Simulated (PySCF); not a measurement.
# SiF3 (trifluorosilyl): TD-SCAN/x2c-SVPall (sfX2C)

Aim: the electrostatic solvation energy at fixed shape (C-PCM, chlorobenzene) of SiF3 (trifluorosilyl) at TD-SCAN/x2c-SVPall (sfX2C), from 2 runs. Input form: a Python script.

Program for the calculation: PySCF 2.14.0.

## (1) The system as given

SiF3 has 4 atoms, charge 0, and is taken as a doublet. As SMILES, `F[Si](F)F`. Geometry: relaxed at GFN2-xTB.

Bond lengths: F1–Si2 1.590 Å, Si2–F3 1.590 Å, Si2–F4 1.590 Å. Angles: F1–Si2–F3 104.5°, F1–Si2–F4 104.3°, F3–Si2–F4 104.5°.

## (2) The vertical excitations at TD-SCAN/x2c-SVPall (sfX2C)

Contents of calc.py:

```python
from pyscf import gto, dft, tdscf

molecule = gto.Mole()
molecule.atom = '''
F    0.787890  -0.508980   1.119030
Si  -0.325240   0.244050   0.268860
F   -0.962750  -0.889100  -0.646850
F    0.500100   1.154030  -0.741040
'''
molecule.spin = 1
molecule.verbose = 4
molecule.charge = 0
molecule.symmetry = True
molecule.max_memory = 1860
molecule.basis = 'x2c-svpall'
molecule.build()

ks = dft.UKS(molecule)
ks.xc = 'scan'
ks = ks.x2c()
ks.max_cycle = 100
ks.kernel()

energy = ks.e_tot
print(f'total energy: {energy:.8f} hartree')

td = ks.TDDFT()
td.nstates = 6
td.kernel()
td.analyze()
roots = td.e * 27.211386
osc = td.oscillator_strength()
print('state   eV      nm      f')
for i, (w, f) in enumerate(zip(roots, osc), 1):
    print('%3d %9.4f %8.1f %9.5f' % (i, w, 1239.842 / w, f))
```

Command:

```bash
$ OMP_NUM_THREADS=1 python calc.py
```

Output:

```text
PySCF version 2.14.0

[INPUT] num. atoms = 4
[INPUT] num. electrons = 41
[INPUT] charge = 0
[INPUT] spin (= nelec alpha-beta = 2S) = 1
[INPUT] symmetry True subgroup None
[INPUT] Mole.unit = angstrom
[INPUT] Symbol           X                Y                Z      unit          X                Y                Z       unit  Magmom
[INPUT]  1 F      0.787890000000  -0.508980000000   1.119030000000 AA    1.488896316284  -0.961832802881   2.114660225172 Bohr   0.0
[INPUT]  2 Si    -0.325240000000   0.244050000000   0.268860000000 AA   -0.614614524754   0.461187660700   0.508071765851 Bohr   0.0
[INPUT]  3 F     -0.962750000000  -0.889100000000  -0.646850000000 AA   -1.819333826425  -1.680155497351  -1.222369343675 Bohr   0.0
[INPUT]  4 F      0.500100000000   1.154030000000  -0.741040000000 AA    0.945052034895   2.180800639532  -1.400362647348 Bohr   0.0

nuclear repulsion = 176.933543010771
point group symmetry = C1
symmetry origin: [0. 0. 0.]
symmetry axis x: [1. 0. 0.]
symmetry axis y: [0. 1. 0.]
symmetry axis z: [0. 0. 1.]
num. orbitals of irrep A = 60
number of shells = 12
number of NR pGTOs = 108
number of NR cGTOs = 60
basis = x2c-svpall
ecp = {}

[... 39 lines left out ...]
WARN: HOMO -0.216693121336147 >= LUMO -0.216693121336156
[... 38 lines left out ...]
converged SCF energy = -589.606731514913  <S^2> = 0.75170166  2S+1 = 2.0017009
total energy: -589.60673151 hartree
[... 23 lines left out ...]
      16b ->   21b      0.64318
      17b ->   21b      0.71212
      21a ->   22a     -0.90621
      21a ->   23a      0.28407
      16b ->   21b      0.14893
      17b ->   21b     -0.23876

** Transition electric dipole moments (AU) **
state          X           Y           Z        Dip. S.      Osc.
  1         0.0013      0.0012      0.0010      0.0000      0.0000
  2         0.0075      0.0224     -0.0135      0.0007      0.0001
  3        -0.0175     -0.0039     -0.0178      0.0006      0.0001
  4         0.0165      0.0349     -0.0198      0.0019      0.0003
  5         0.0455      0.0219      0.0422      0.0043      0.0007
  6        -0.0116      0.7164     -0.6224      0.9008      0.1685

** Transition velocity dipole moments (imaginary part, AU) **
state          X           Y           Z        Dip. S.      Osc.
  1         0.0003      0.0002      0.0002      0.0000      0.0000
  2         0.0010      0.0029     -0.0019      0.0000      0.0000
  3        -0.0022     -0.0005     -0.0022      0.0000      0.0000
  4         0.0052      0.0137     -0.0081      0.0003      0.0007
  5         0.0152      0.0063      0.0142      0.0005      0.0012
  6        -0.0029      0.1671     -0.1447      0.0489      0.1161

** Transition magnetic dipole moments (imaginary part, AU) **
state          X           Y           Z
  1        -0.0830      0.0613      0.0691
  2         0.0226      0.0052      0.0213
  3         0.0083      0.0245     -0.0145
  4         0.0103     -0.0016      0.0149
  5        -0.0032     -0.0325      0.0239
  6         0.8236      0.4888      0.5490
state   eV      nm      f
  1    5.9436    208.6   0.00000
  2    6.3187    196.2   0.00012
  3    6.3260    196.0   0.00010
  4    7.0075    176.9   0.00032
  5    7.0145    176.8   0.00074
  6    7.6336    162.4   0.16846
```

Wall time 1.9 min (1 thread of Arm Neoverse V2, shared host); peak memory 0.45 GiB.

The roots found:

```
excited state  energy (eV)  strength
            1        5.944    0.0000
            2        6.319    0.0001
            3        6.326    0.0001
            4        7.008    0.0003
            5        7.014    0.0007
            6        7.634    0.1685
```

## (3) The vertical excitations at TD-SCAN/x2c-SVPall (sfX2C, C-PCM chlorobenzene)

Contents of input.py:

```python
from pyscf import gto, dft, tdscf, solvent

system = gto.Mole()
system.atom = '''
F      0.787890    -0.508980     1.119030
Si    -0.325240     0.244050     0.268860
F     -0.962750    -0.889100    -0.646850
F      0.500100     1.154030    -0.741040
'''
system.verbose = 4
system.max_memory = 1860
system.spin = 1
system.basis = 'x2c-svpall'
system.symmetry = True
system.build()

mf = dft.UKS(system, xc='scan')
mf = mf.x2c()
mf = mf.PCM()
mf.with_solvent.method = 'C-PCM'
mf.with_solvent.eps = 5.6968  # chlorobenzene
mf.max_cycle = 100
mf.kernel()

e_tot = mf.e_tot
print('E(%s) = %.9f' % ('SCAN', e_tot))

td = tdscf.TDDFT(mf)
td.nstates = 6
td.kernel()
td.analyze()
roots = td.e * 27.211386
osc = td.oscillator_strength()
print('state   eV      nm      f')
for i, (w, f) in enumerate(zip(roots, osc), 1):
    print('%3d %9.4f %8.1f %9.5f' % (i, w, 1239.842 / w, f))
```

Command:

```bash
$ OMP_NUM_THREADS=1 python input.py
```

Output:

```text
PySCF version 2.14.0

[INPUT] num. atoms = 4
[INPUT] num. electrons = 41
[INPUT] charge = 0
[INPUT] spin (= nelec alpha-beta = 2S) = 1
[INPUT] symmetry True subgroup None
[INPUT] Mole.unit = angstrom
[INPUT] Symbol           X                Y                Z      unit          X                Y                Z       unit  Magmom
[INPUT]  1 F      0.787890000000  -0.508980000000   1.119030000000 AA    1.488896316284  -0.961832802881   2.114660225172 Bohr   0.0
[INPUT]  2 Si    -0.325240000000   0.244050000000   0.268860000000 AA   -0.614614524754   0.461187660700   0.508071765851 Bohr   0.0
[INPUT]  3 F     -0.962750000000  -0.889100000000  -0.646850000000 AA   -1.819333826425  -1.680155497351  -1.222369343675 Bohr   0.0
[INPUT]  4 F      0.500100000000   1.154030000000  -0.741040000000 AA    0.945052034895   2.180800639532  -1.400362647348 Bohr   0.0

nuclear repulsion = 176.933543010771
point group symmetry = C1
symmetry origin: [0. 0. 0.]
symmetry axis x: [1. 0. 0.]
symmetry axis y: [0. 1. 0.]
symmetry axis z: [0. 0. 1.]
num. orbitals of irrep A = 60
number of shells = 12
number of NR pGTOs = 108
number of NR cGTOs = 60
basis = x2c-svpall
ecp = {}

[... 35 lines left out ...]
WARN: PCM is an experimental feature. It is still in testing.
[... 8 lines left out ...]
Solvent Energy = -0.000294815303913843
[... 5 lines left out ...]
Solvent Energy = -0.00949602703798514
[... 5 lines left out ...]
Solvent Energy = -0.00221453569465469
[... 5 lines left out ...]
Solvent Energy = -0.00359408861396726
[... 5 lines left out ...]
Solvent Energy = -0.00331592390275885
[... 5 lines left out ...]
Solvent Energy = -0.00340321340685121
[... 5 lines left out ...]
Solvent Energy = -0.00339969264356657
[... 5 lines left out ...]
Solvent Energy = -0.00339922539333609
[... 5 lines left out ...]
Solvent Energy = -0.00339908576271853
[... 5 lines left out ...]
Solvent Energy = -0.00339907595529813
[... 5 lines left out ...]
Solvent Energy = -0.00339915050493602
[... 1 line left out ...]
converged SCF energy = -589.609884952312  <S^2> = 0.7516703  2S+1 = 2.0016696
[... 14 lines left out ...]
WARN: PCM is an experimental feature. It is still in testing.
[... 21 lines left out ...]
      16b ->   21b      0.79511
      17b ->   21b      0.41775
      21a ->   22a     -0.84409
      21a ->   23a      0.17903
      16b ->   21b      0.17771
      17b ->   21b     -0.45593

** Transition electric dipole moments (AU) **
state          X           Y           Z        Dip. S.      Osc.
  1         0.0013      0.0012      0.0007      0.0000      0.0000
  2         0.0090      0.0309     -0.0185      0.0014      0.0002
  3        -0.0244     -0.0054     -0.0246      0.0012      0.0002
  4        -0.0069      0.1426     -0.1227      0.0354      0.0063
  5        -0.0886     -0.0411     -0.0626      0.0135      0.0024
  6        -0.0756      0.6959     -0.6974      0.9763      0.1809

** Transition velocity dipole moments (imaginary part, AU) **
state          X           Y           Z        Dip. S.      Osc.
  1         0.0003      0.0003      0.0002      0.0000      0.0000
  2         0.0014      0.0049     -0.0030      0.0000      0.0001
  3        -0.0038     -0.0008     -0.0039      0.0000      0.0001
  4        -0.0018      0.0276     -0.0235      0.0013      0.0033
  5        -0.0152     -0.0066     -0.0108      0.0004      0.0010
  6        -0.0181      0.1657     -0.1657      0.0552      0.1325

** Transition magnetic dipole moments (imaginary part, AU) **
state          X           Y           Z
  1        -0.0877      0.0655      0.0730
  2         0.0399      0.0102      0.0375
  3         0.0143      0.0449     -0.0257
  4         0.1737      0.1038      0.1136
  5         0.0097      0.1226     -0.1007
  6         0.7944      0.5469      0.4614
state   eV      nm      f
  1    6.2035    199.9   0.00000
  2    6.5700    188.7   0.00022
  3    6.5761    188.5   0.00020
  4    7.2202    171.7   0.00627
  5    7.2335    171.4   0.00239
  6    7.5623    164.0   0.18089
```

It took 2 min on 1 thread of Arm Neoverse V2, shared host; peak memory 0.48 GiB.

The roots found:

| excited state | energy (eV) | strength |
| --- | --- | --- |
| 1 | 6.203 | 0.0000 |
| 2 | 6.570 | 0.0002 |
| 3 | 6.576 | 0.0002 |
| 4 | 7.220 | 0.0063 |
| 5 | 7.234 | 0.0024 |
| 6 | 7.562 | 0.1809 |

## (4) Outcome

Level: TD-SCAN/x2c-SVPall (sfX2C).

| quantity | value |
| --- | --- |
| gas phase: ground-state or mean-field energy | -589.60673 Eh |
| gas phase: dipole moment (SCAN Kohn–Sham density) | 1.78 D |
| gas phase: HOMO energy (SCAN Kohn–Sham orbitals) (highest over α and β) | -7.16 eV |
| gas phase: LUMO energy (SCAN Kohn–Sham orbitals) (lowest over α and β) | -4.22 eV |
| gas phase: ⟨S²⟩ of the reference determinant | 0.752 |
| gas phase: lowest excitation energy | 5.94 eV |
| C-PCM, chlorobenzene: ground-state or mean-field energy | -589.60988 Eh |
| C-PCM, chlorobenzene: dipole moment (SCAN Kohn–Sham density) | 1.99 D |
| C-PCM, chlorobenzene: HOMO energy (SCAN Kohn–Sham orbitals) (highest over α and β) | -6.95 eV |
| C-PCM, chlorobenzene: LUMO energy (SCAN Kohn–Sham orbitals) (lowest over α and β) | -3.96 eV |
| C-PCM, chlorobenzene: solvent term in the energy | -8.9 kJ/mol |
| C-PCM, chlorobenzene: ⟨S²⟩ of the reference determinant | 0.752 |
| C-PCM, chlorobenzene: lowest excitation energy | 6.20 eV |
| energy change from gas to solvent at fixed shape | -0.086 eV |

What this shows: The solvent model (C-PCM, chlorobenzene) lowers the energy by 0.09 eV (−8.3 kJ/mol) at the same shape. It holds the electrostatic part alone, without cavity or dispersion terms. The brightest of the 6 transitions from the ground state lies at 7.63 eV (162 nm, f = 0.168); the lowest, at 5.94 eV, has f = 0.000. Roots above 7.2 eV lie over the negative of the HOMO energy, where those of Rydberg kind are poorly described; valence roots are less touched. Mulliken charges (gas phase) of the mean-field density run from -0.32 on F1 to +0.95 on Si2. The basis has no diffuse functions, so Rydberg states are missing or pushed up, and the true lowest state may lie lower.
